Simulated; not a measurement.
**Al4NiPd3: what a guessed cell relaxes into**

The task: take a trial cell of Al4NiPd3 to zero force and stress.

Method: DFT PBE, scalar-relativistic, plane waves, PAW.

**1. Starting point**

It takes space group P4/mmm (No. 123, tetragonal). The conventional cell has a = 4.358 Å, b = 4.358 Å, c = 6.163 Å, α = 90.00°, β = 90.00°, γ = 90.00°. Al (site symmetry 2mm) is surrounded by 6 Pd at 2.67 Å and 2 Ni at 2.67 Å. Ni (site symmetry 4/mmm) has 8 Al at 2.67 Å as nearest neighbours. Pd (site symmetry 4/mmm) has 8 Al at 2.67 Å as nearest neighbours.

Structure file:

```xyz
8
Lattice="4.3582 0.0000 0.0000 0.0000 4.3582 0.0000 0.0000 0.0000 6.1634" Properties=species:S:1:pos:R:3 pbc="T T T"
Al    0.0000    2.1791    4.6226
Al    0.0000    2.1791    1.5409
Al    2.1791    0.0000    4.6226
Al    2.1791    0.0000    1.5409
Ni    0.0000    0.0000    3.0817
Pd    0.0000    0.0000    0.0000
Pd    2.1791    2.1791    0.0000
Pd    2.1791    2.1791    3.0817
```

The start is an ordering of an alloy on its end members' structure types: elements ordered on the sites of the AlNi type, Ni/Pd on Ni (P4/mmm, No. 123).

**2. The guess as it stands, on a coarse mesh**

Input file input.yaml:

```yaml
crystal:
  lattice:
    - [4.35818954, 0.0, 0.0]
    - [0.0, 4.35818954, 0.0]
    - [0.0, 0.0, 6.16341076]
  atoms:
    - { symbol: Al, position: [0.0, 0.5, 0.75] }
    - { symbol: Al, position: [0.0, 0.5, 0.25] }
    - { symbol: Al, position: [0.5, 0.0, 0.75] }
    - { symbol: Al, position: [0.5, 0.0, 0.25] }
    - { symbol: Ni, position: [0.0, 0.0, 0.5], spin: 2.0 }
    - { symbol: Pd, position: [0.0, 0.0, 0.0] }
    - { symbol: Pd, position: [0.5, 0.5, 0.0] }
    - { symbol: Pd, position: [0.5, 0.5, 0.5] }
basis:
  ecutwfc: 420
kpoints:
  mp_grid: { grid: [4, 4, 4] }
hamiltonian:
  xc: pbe
scf:
  occupations: { method: gaussian, width: 0.1 }
  lower_state_search: "off"
output:
  forces: true
  stress: true
  eigenvalues: true
  populations: true
magnetization:
  spin_polarized: true
```

On the command line:

```console
$ dft run input.yaml --threads 1 --pin off --max-ram 2560MiB --backend cpu --events-out ev --progress --plain --runs-dir out
```

The session goes on with these runs: a loose first relaxation; full relaxation.

Before running it: what results should come out? Wanted: conventional cell; volume; energy over the elements; gap on the mesh.

The runs gave:

| quantity | value |
| --- | --- |
| symmetry at the end (tolerance 0.05 Å) | space group P4/mmm (No. 123) |
| conventional cell | a = 4.277 Å, b = 4.277 Å, c = 6.119 Å, α = 90.00°, β = 90.00°, γ = 90.00° |
| volume | 13.99 Å³/atom |
| energy over the elements | -0.79 eV/atom |
| gap on the mesh | none (metal) |

**Reading.** The space group P4/mmm (No. 123) is kept, and the volume per atom shrinks by 4.4 % from the first guess. A negative formation energy is needed for stability but isn't enough; other structures and compounds were not set against it here. No finished test with a distortion of lower symmetry is shown, so the end may be a saddle point. A spin-polarised run here lost its starting moments, which speaks against magnetism, though one start doesn't rule it out. Other magnetic orders were not searched.

Wall-clock times with 8 atoms in the input, where recorded: PBE single point, 68 s; PBE cell relaxation (2 runs), 3.2 to 3.9 min each. They ran on one thread of Intel Xeon at 2.5 GHz (Skylake/Cascade Lake). Each time covers all that its run computed. The hosts were shared, so the times are rough. The program was a development build.
